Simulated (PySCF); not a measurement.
# TaO3⁻: spin, charge, geometry and surroundings

One physical setting of the base script is moved in each run, with the edits that it forces.

Computed with PySCF 2.14.0. Level: each script names its method and basis.

4 further runs of the same task are left out: 1 for a known fault of the program, 3 that didn't finish.

## 1. Starting geometry

TaO3⁻: 4 atoms, charge -1, spin multiplicity 1.

Bond lengths: Ta1–O2 1.816 Å, Ta1–O3 1.816 Å, Ta1–O4 1.816 Å. Angles: O2–Ta1–O3 108.9°, O2–Ta1–O4 108.9°, O3–Ta1–O4 108.9°.

## 2. The base run

input.py

```python
from pyscf import gto, scf

mol = gto.M(
    atom='Ta 0 0 -0.1314; O 1.7057 0 0.4908; O -0.8529 1.4772 0.4908; O -0.8529 -1.4772 0.4908',
    basis='sbkjc',
    ecp={'Ta': 'sbkjc', 'O': 'sbkjc'},
    charge=-1,
    spin=0,
    verbose=4,
)
mf = scf.RHF(mol)
mf.kernel()
mf.dip_moment()
print('orbital energies (hartree):', mf.mo_energy[..., max(0, mol.nelec[1]-3):mol.nelec[0]+3].round(4))
```

On the command line:

```bash
OMP_NUM_THREADS=1 python input.py
```

Its log is not repeated here.

In short: E(SCF) = -104.272499 Eh, 13 cycles.

The dipole of an ion depends on the origin.

## 3. Coordinates × 0.97

Variant 1 changes geometry: coordinates × 1 → coordinates × 0.97.

Edit input.py of step 2 so:

```diff
@@ -3,3 +3,3 @@
 mol = gto.M(
-    atom='Ta 0 0 -0.1314; O 1.7057 0 0.4908; O -0.8529 1.4772 0.4908; O -0.8529 -1.4772 0.4908',
+    atom='Ta 0 0 -0.1275; O 1.6545 0 0.4761; O -0.8273 1.4329 0.4761; O -0.8273 -1.4329 0.4761',
     basis='sbkjc',
```

On the command line:

```bash
OMP_NUM_THREADS=1 python input.py
```

Standard output (excerpt; [...] marks lines left out):

```text
[lines on the frontier levels of each cycle are left out]
PySCF version 2.14.0

[INPUT] verbose = 4
[INPUT] num. atoms = 4
[INPUT] num. electrons = 32
[INPUT] charge = -1
[INPUT] spin (= nelec alpha-beta = 2S) = 0
[INPUT] symmetry False subgroup None
[INPUT] Mole.unit = angstrom
[INPUT] Symbol           X                Y                Z      unit          X                Y                Z       unit  Magmom
[INPUT]  1 Ta     0.000000000000   0.000000000000  -0.127500000000 AA    0.000000000000   0.000000000000  -0.240940080882 Bohr   0.0
[INPUT]  2 O      1.654500000000   0.000000000000   0.476100000000 AA    3.126551873093   0.000000000000   0.899698607905 Bohr   0.0
[INPUT]  3 O     -0.827300000000   1.432900000000   0.476100000000 AA   -1.563370422853   2.707788563889   0.899698607905 Bohr   0.0
[INPUT]  4 O     -0.827300000000  -1.432900000000   0.476100000000 AA   -1.563370422853  -2.707788563889   0.899698607905 Bohr   0.0

nuclear repulsion = 90.2507142877132
number of shells = 23
number of NR pGTOs = 101
number of NR cGTOs = 55
basis = sbkjc
ecp = {'Ta': 'sbkjc', 'O': 'sbkjc'}

******** <class 'pyscf.scf.hf.RHF'> ********
method = RHF
initial guess = minao
damping factor = 0
level_shift factor = 0
DIIS = <class 'pyscf.scf.diis.CDIIS'>
diis_start_cycle = 1
diis_space = 8
diis_damp = 0
SCF conv_tol = 1e-09
SCF conv_tol_grad = None
SCF max_cycles = 50
direct_scf = True
direct_scf_tol = 1e-13
Set gradient conv threshold to 3.16228e-05
Initial guess from minao.
init E= -101.784259638076
cycle= 1 E= -103.976860784583  delta_E= -2.19  |g|= 0.944  |ddm|= 4.62
cycle= 2 E= -104.209408497534  delta_E= -0.233  |g|= 0.457  |ddm|= 1.99
cycle= 3 E= -104.259204991836  delta_E= -0.0498  |g|= 0.221  |ddm|= 0.651
cycle= 4 E= -104.270532306089  delta_E= -0.0113  |g|= 0.0317  |ddm|= 0.181
cycle= 5 E= -104.271691554072  delta_E= -0.00116  |g|= 0.0131  |ddm|= 0.0981
cycle= 6 E= -104.271996087336  delta_E= -0.000305  |g|= 0.00496  |ddm|= 0.0586
cycle= 7 E= -104.272023520666  delta_E= -2.74e-05  |g|= 0.00111  |ddm|= 0.02
cycle= 8 E= -104.272025097261  delta_E= -1.58e-06  |g|= 0.000401  |ddm|= 0.00393
cycle= 9 E= -104.272025390654  delta_E= -2.93e-07  |g|= 0.000144  |ddm|= 0.0016
cycle= 10 E= -104.272025415727  delta_E= -2.51e-08  |g|= 0.000105  |ddm|= 0.000466
cycle= 11 E= -104.272025420299  delta_E= -4.57e-09  |g|= 3.14e-05  |ddm|= 0.000153
cycle= 12 E= -104.272025421135  delta_E= -8.37e-10  |g|= 8.12e-06  |ddm|= 8.29e-05
Extra cycle  E= -104.272025421191  delta_E= -5.59e-11  |g|= 5.16e-06  |ddm|= 1.79e-05
converged SCF energy = -104.272025421191

WARN: System has nonzero charge -1; the dipole moment is origin-dependent.
Location of origin: [0. 0. 0.]

Dipole moment(X, Y, Z, Debye):  0.00083,  0.00000, -8.31784
orbital energies (hartree): [-0.2272 -0.2271 -0.2192  0.1095  0.2212  0.2212]
```

Wall time 1.5 s (1 thread of Arm Neoverse N1, shared host).

Result: E(SCF) = -104.272025 Eh (+0.0129 eV from the base), 12 cycles.

## 4. Quintet (UHF)

Variant 2 changes spin (2S): 0 → 4; SCF type: RHF → UHF.

input.py

```python
from pyscf import gto, scf

mol = gto.M(
    atom='Ta 0 0 -0.1314; O 1.7057 0 0.4908; O -0.8529 1.4772 0.4908; O -0.8529 -1.4772 0.4908',
    basis='sbkjc',
    ecp={'Ta': 'sbkjc', 'O': 'sbkjc'},
    charge=-1,
    spin=4,
    verbose=4,
)
mf = scf.UHF(mol)
mf.kernel()
mf.dip_moment()
print('orbital energies (hartree):', [e[max(0, n-3):n+3].round(4) for e, n in zip(mf.mo_energy, mol.nelec)])
```

On the command line:

```bash
OMP_NUM_THREADS=1 python input.py
```

Standard output:

```text
[... 6 set-up lines left out, the same as in an earlier log ...]
[INPUT] spin (= nelec alpha-beta = 2S) = 4
[... 3 set-up lines left out, the same as in an earlier log ...]
[INPUT]  1 Ta     0.000000000000   0.000000000000  -0.131400000000 AA    0.000000000000   0.000000000000  -0.248310012768 Bohr   0.0
[INPUT]  2 O      1.705700000000   0.000000000000   0.490800000000 AA    3.223305850671   0.000000000000   0.927477581937 Bohr   0.0
[INPUT]  3 O     -0.852900000000   1.477200000000   0.490800000000 AA   -1.611747411642   2.791503431208   0.927477581937 Bohr   0.0
[INPUT]  4 O     -0.852900000000  -1.477200000000   0.490800000000 AA   -1.611747411642  -2.791503431208   0.927477581937 Bohr   0.0
[... 1 set-up line left out, the same as in an earlier log ...]
nuclear repulsion = 87.5438397551965
[... 6 set-up lines left out, the same as in an earlier log ...]
******** <class 'pyscf.scf.uhf.UHF'> ********
method = UHF
[... 12 set-up lines left out, the same as in an earlier log ...]
number electrons alpha = 18  beta = 14
[... 1 set-up line left out, the same as in an earlier log ...]
init E= -101.664402935104

[... the frontier-level lines of each cycle are left out ...]

cycle= 1 E= -103.293514672445  delta_E= -1.63  |g|= 0.932  |ddm|= 5.35

cycle= 2 E= -103.8031238307  delta_E= -0.51  |g|= 0.585  |ddm|= 4.66

cycle= 3 E= -104.034488292737  delta_E= -0.231  |g|= 0.186  |ddm|= 0.856
cycle= 4 E= -104.067070352863  delta_E= -0.0326  |g|= 0.0949  |ddm|= 0.257
cycle= 5 E= -104.091857626238  delta_E= -0.0248  |g|= 0.0563  |ddm|= 0.252
cycle= 6 E= -104.100651929333  delta_E= -0.00879  |g|= 0.0383  |ddm|= 0.144
cycle= 7 E= -104.106324711053  delta_E= -0.00567  |g|= 0.0336  |ddm|= 0.106
cycle= 8 E= -104.111418915091  delta_E= -0.00509  |g|= 0.031  |ddm|= 0.105
cycle= 9 E= -104.117543329422  delta_E= -0.00612  |g|= 0.0309  |ddm|= 0.13
cycle= 10 E= -104.121525993197  delta_E= -0.00398  |g|= 0.032  |ddm|= 0.0829
[... 29 lines of further cycles left out ...]
cycle= 40 E= -104.116514819627  delta_E= -1.33e-08  |g|= 7.02e-05  |ddm|= 0.000324
cycle= 41 E= -104.116514821591  delta_E= -1.96e-09  |g|= 7.03e-05  |ddm|= 0.000185
cycle= 42 E= -104.116514826605  delta_E= -5.01e-09  |g|= 7.17e-05  |ddm|= 9.84e-05
cycle= 43 E= -104.116514818132  delta_E= 8.47e-09  |g|= 6.98e-05  |ddm|= 0.000197
cycle= 44 E= -104.116514809621  delta_E= 8.51e-09  |g|= 6.69e-05  |ddm|= 0.000184
cycle= 45 E= -104.116514794391  delta_E= 1.52e-08  |g|= 5.94e-05  |ddm|= 0.000394
cycle= 46 E= -104.116514773107  delta_E= 2.13e-08  |g|= 4.99e-05  |ddm|= 0.000434
cycle= 47 E= -104.116514747632  delta_E= 2.55e-08  |g|= 3.1e-05  |ddm|= 0.000625
cycle= 48 E= -104.116514757753  delta_E= -1.01e-08  |g|= 2.15e-05  |ddm|= 0.000512
cycle= 49 E= -104.116514758224  delta_E= -4.72e-10  |g|= 1.16e-05  |ddm|= 0.000334
Extra cycle  E= -104.11651475861  delta_E= -3.85e-10  |g|= 9.43e-06  |ddm|= 2.4e-05
converged SCF energy = -104.11651475861  <S^2> = 6.3017229  2S+1 = 5.1192667

WARN: System has nonzero charge -1; the dipole moment is origin-dependent.
Location of origin: [0. 0. 0.]

Dipole moment(X, Y, Z, Debye):  0.14191,  0.00000, -0.70078
orbital energies (hartree): [array([-0.3444, -0.1041, -0.0694,  0.2155,  0.239 ,  0.241 ]), array([-0.3219, -0.2706, -0.1345,  0.1483,  0.1707,  0.2026])]
```

Run time: 2.4 s. Hardware: 1 thread of Arm Neoverse N1, shared host.

Outcome: E(SCF) = -104.116515 Eh (+4.2446 eV from the base), ⟨S²⟩ = 6.302.

⟨S²⟩ = 6.30 against 6.00 for a pure state: the determinant is spin-contaminated. This is not the lowest spin state: the same input with spin=0 ends 4.24 eV lower. No search for the lowest state was made; open d or f shells can end in a higher solution.

## 5. Coordinates × 0.93

Variant 3 changes geometry: coordinates × 1 → coordinates × 0.93.

Edit input.py of step 2 so:

```diff
@@ -3,3 +3,3 @@
 mol = gto.M(
-    atom='Ta 0 0 -0.1314; O 1.7057 0 0.4908; O -0.8529 1.4772 0.4908; O -0.8529 -1.4772 0.4908',
+    atom='Ta 0 0 -0.1222; O 1.5863 0 0.4564; O -0.7932 1.3738 0.4564; O -0.7932 -1.3738 0.4564',
     basis='sbkjc',
```

On the command line:

```bash
OMP_NUM_THREADS=1 python input.py
```

Standard output (excerpt; [...] marks lines left out):

```text
[lines on the frontier levels of each cycle are left out]
[... 10 set-up lines left out, the same as in an earlier log ...]
[INPUT]  1 Ta     0.000000000000   0.000000000000  -0.122200000000 AA    0.000000000000   0.000000000000  -0.230924532422 Bohr   0.0
[INPUT]  2 O      1.586300000000   0.000000000000   0.456400000000 AA    2.997672551398   0.000000000000   0.862471003251 Bohr   0.0
[INPUT]  3 O     -0.793200000000   1.373800000000   0.456400000000 AA   -1.498930762005   2.596105749927   0.862471003251 Bohr   0.0
[INPUT]  4 O     -0.793200000000  -1.373800000000   0.456400000000 AA   -1.498930762005  -2.596105749927   0.862471003251 Bohr   0.0
[... 1 set-up line left out, the same as in an earlier log ...]
nuclear repulsion = 94.1336851546449
[... 22 set-up lines left out, the same as in an earlier log ...]
init E= -101.985062194661
cycle= 1 E= -103.983353393366  delta_E=   -2  |g|= 0.891  |ddm|= 4.65
cycle= 2 E= -104.20350966311  delta_E= -0.22  |g|= 0.329  |ddm|= 1.75
cycle= 3 E= -104.23321019556  delta_E= -0.0297  |g|= 0.133  |ddm|= 0.48
cycle= 4 E= -104.237706389493  delta_E= -0.0045  |g|= 0.0354  |ddm|= 0.132
cycle= 5 E= -104.238777494356  delta_E= -0.00107  |g|= 0.012  |ddm|= 0.0931
cycle= 6 E= -104.239016848934  delta_E= -0.000239  |g|= 0.00364  |ddm|= 0.0548
cycle= 7 E= -104.239030765302  delta_E= -1.39e-05  |g|= 0.000787  |ddm|= 0.0142
cycle= 8 E= -104.239031487962  delta_E= -7.23e-07  |g|= 0.000279  |ddm|= 0.00261
cycle= 9 E= -104.239031605645  delta_E= -1.18e-07  |g|= 9.38e-05  |ddm|= 0.00101
cycle= 10 E= -104.239031616381  delta_E= -1.07e-08  |g|= 6.38e-05  |ddm|= 0.000314
cycle= 11 E= -104.239031617894  delta_E= -1.51e-09  |g|= 2.29e-05  |ddm|= 8.42e-05
cycle= 12 E= -104.239031618295  delta_E= -4.02e-10  |g|= 4.76e-06  |ddm|= 5.75e-05
Extra cycle  E= -104.239031618315  delta_E= -1.97e-11  |g|= 2.48e-06  |ddm|= 1.01e-05
converged SCF energy = -104.239031618315

WARN: System has nonzero charge -1; the dipole moment is origin-dependent.
Location of origin: [0. 0. 0.]

Dipole moment(X, Y, Z, Debye):  0.00066,  0.00000, -8.08101
orbital energies (hartree): [-0.2208 -0.2208 -0.2166  0.1183  0.2251  0.2251]
```

Wall time 1.5 s (1 thread of Arm Neoverse N1, shared host).

Result: E(SCF) = -104.239032 Eh (+0.9107 eV from the base), 12 cycles.

## 6. All runs together

| run | E(SCF) (hartree) | from base (eV) | cycles | gap, α spin (eV) |
| --- | --- | --- | --- | --- |
| base | -104.272499 | 0 | 13 | 8.83 |
| coordinates × 0.97 | -104.272025 | +0.0129 | 12 | 8.94 |
| quintet (UHF) | -104.116515 | +4.2446 | 49 | 7.75 |
| coordinates × 0.93 | -104.239032 | +0.9107 | 12 | 9.11 |

Of the runs whose energies can be compared, “quintet (UHF)” moves the SCF energy most (+4.245 eV). The quintet solution found lies 4.24 eV above the base singlet at this geometry and level.
